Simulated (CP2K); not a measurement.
**GeHOF2 (SMILES [OH][Ge]([F])[F]): GFN2-xTB**

What is the energy difference between two shapes of GeHOF2 at GFN2-xTB? 

The calculation is run with CP2K 2026.2.

### 1 The structure to begin with

The species is GeHOF2 (5 atoms), meant as a doublet with charge 0. SMILES: `[OH][Ge]([F])[F]`. The shape comes from GFN2-xTB, which is rough for such elements, and wasn't checked as a minimum. This is one conformer, not always the lowest.

Bond lengths: O1–Ge2 1.765 Å, Ge2–F3 1.812 Å, Ge2–F4 1.856 Å, O1–H5 0.958 Å. Angles: O1–Ge2–F3 100.2°, O1–Ge2–F4 102.7°, F3–Ge2–F4 103.9°, Ge2–O1–H5 118.5°.

### 2 A single-point energy at GFN2-xTB

gas.inp

```
&GLOBAL
  PROJECT gas
  RUN_TYPE ENERGY
  PRINT_LEVEL MEDIUM
&END GLOBAL

&FORCE_EVAL
  METHOD Quickstep
  &DFT
    MULTIPLICITY 2
    SPIN_POLARIZED T
    &QS
      METHOD XTB
      EPS_DEFAULT 1.0E-10
      &XTB
        GFN_TYPE TBLITE
        &TBLITE
          METHOD GFN2
        &END TBLITE
        CHECK_ATOMIC_CHARGES F
      &END XTB
    &END QS
    # cluster boundary conditions
    &POISSON
      PERIODIC NONE
      POISSON_SOLVER ANALYTIC
    &END POISSON
    # SCF settings
    &SCF
      SCF_GUESS ATOMIC
      EPS_SCF 1.0E-06
      MAX_SCF 150
      ADDED_MOS 4
      &DIAGONALIZATION
        ALGORITHM STANDARD
      &END DIAGONALIZATION
      &MIXING
        METHOD DIRECT_P_MIXING
        ALPHA 0.4
      &END MIXING
      &SMEAR ON
        METHOD FERMI_DIRAC
        ELECTRONIC_TEMPERATURE [K] 300
      &END SMEAR
    &END SCF
    &PRINT
      &MOMENTS
        PERIODIC F
        REFERENCE COM
        MAX_MOMENT 1
      &END MOMENTS
      &MO ON
        ENERGIES T
        OCCUPATION_NUMBERS T
        NDIGITS 6
        &EACH
          QS_SCF 0
        &END EACH
        ADD_LAST NUMERIC
      &END MO
      &HIRSHFELD OFF
      &END HIRSHFELD
    &END PRINT
  &END DFT
  &SUBSYS
    # box in angstrom
    &CELL
      ABC 14.3 15 13.7
      PERIODIC NONE
    &END CELL
    &COORD
      UNIT bohr
      O      0.1028767     2.2449379    -0.1458869
      Ge    -0.3597661    -0.7704224     1.2018658
      F      2.8942856    -1.7325954     1.6598409
      F     -1.4267432    -2.6831087    -1.5365174
      H     -1.2106719     2.9411886    -1.1793214
    &END COORD
    &TOPOLOGY
      &CENTER_COORDINATES
      &END CENTER_COORDINATES
    &END TOPOLOGY
  &END SUBSYS
&END FORCE_EVAL
```

On the command line:

```bash
$ OMP_NUM_THREADS=1 cp2k.psmp -i gas.inp > gas.out 2>&1
```

Output:

```text
CP2K| version string:                                       CP2K version 2026.2
[...]
 GLOBAL| Method name                                                        CP2K
[...]
 GLOBAL| Run type                                                         ENERGY
[...]
                             - Atoms:                                          5
[...]
                             - Spherical basis functions:                     22
[...]
 Number of electrons:                                                         13
[...]
  *** SCF run converged in    23 steps ***
[...]
  Fermi energy:                                                -0.43877974698321
[...]
 TB_DIPOLE| Moment [Debye]         -2.29187917       1.94139246       0.69042669
 TB_DIPOLE| Derivative [a.u.]       0.00000000       0.00000000       0.00000000
[...]
 ENERGY| Total FORCE_EVAL ( QS ) energy [hartree]            -16.060255309815862
[...]
```

Wall time 0.3 s (1 thread of Arm Neoverse V1, shared host).

### 3 The distorted shape at the same level

molecule.inp

```
&global
 project molecule
 run_type ENERGY
 print_level MEDIUM
&end
&force_eval
 method Quickstep
 &dft
  multiplicity 2
  unrestricted_kohn_sham T
  &qs
   method XTB
   eps_default 1.0E-10
   &xtb
    gfn_type TBLITE
    &tblite
     method GFN2
    &end
    check_atomic_charges F
   &end
  &end
  &poisson
   periodic NONE
   poisson_solver ANALYTIC
  &end
  &scf
   scf_guess ATOMIC
   eps_scf 1.0E-06
   max_scf 150
   added_mos 4
   &diagonalization
    algorithm STANDARD
   &end
   &mixing
    method DIRECT_P_MIXING
    alpha 0.4
   &end
   &smear ON
    method FERMI_DIRAC
    electronic_temperature [K] 300
   &end
  &end
  &print
   &moments
    periodic F
    reference COM
    max_moment 1
   &end
   &mo ON
    energies T
    occupation_numbers T
    ndigits 6
    &each
     qs_scf 0
    &end
    add_last NUMERIC
   &end
   &hirshfeld OFF
   &end
  &end
 &end
 &subsys
  &cell
   abc 14.4 15 13.6
   periodic NONE
  &end
  &coord
   UNIT bohr
   O      0.0451078     2.2915745    -0.1616453
   Ge    -0.3319795    -0.7159265     1.3147184
   F      2.9910604    -1.8577690     1.6153606
   F     -1.4390019    -2.5679451    -1.4446956
   H     -1.4607659     3.0333185    -1.1613879
  &end
  &topology
   &center_coordinates
   &end
  &end
 &end
&end
```

On the command line:

```bash
$ OMP_NUM_THREADS=1 cp2k.psmp -i molecule.inp -o molecule.out
```

Output:

```text
CP2K| version string:                                       CP2K version 2026.2
[...]
 GLOBAL| Method name                                                        CP2K
[...]
 GLOBAL| Run type                                                         ENERGY
[...]
                             - Atoms:                                          5
[...]
                             - Spherical basis functions:                     22
[...]
 Number of electrons:                                                         13
[...]
  *** SCF run converged in    23 steps ***
[...]
  Fermi energy:                                                -0.44159576339485
[...]
 TB_DIPOLE| Moment [Debye]         -2.52375626       2.11871877       0.82840393
 TB_DIPOLE| Derivative [a.u.]       0.00000000       0.00000000       0.00000000
[...]
 ENERGY| Total FORCE_EVAL ( QS ) energy [hartree]            -16.055622196082851
[...]
```

It took 0.32 s on 1 thread of Arm Neoverse V1, shared host.

### 4 Summary of results

Level: GFN2-xTB.

| quantity | value |
| --- | --- |
| first shape: total energy | -16.06026 Eh |
| first shape: dipole moment (from atomic charges alone) | 3.08 D |
| first shape: HOMO energy (highest over α and β) | -12.10 eV |
| first shape: LUMO energy (lowest over α and β) | -11.78 eV |
| distorted shape: total energy | -16.05562 Eh |
| distorted shape: dipole moment (from atomic charges alone) | 3.40 D |
| distorted shape: HOMO energy (highest over α and β) | -12.18 eV |
| distorted shape: LUMO energy (lowest over α and β) | -11.86 eV |
| energy change with the atoms displaced | 0.126 eV |

In words: With the atoms displaced the energy rises by 0.13 eV (12.2 kJ/mol). The dipole (first shape) comes from point charges on the atoms alone, without atomic dipoles, so it is partial. The dipole (distorted shape) comes from point charges on the atoms alone, without atomic dipoles, so it is partial.
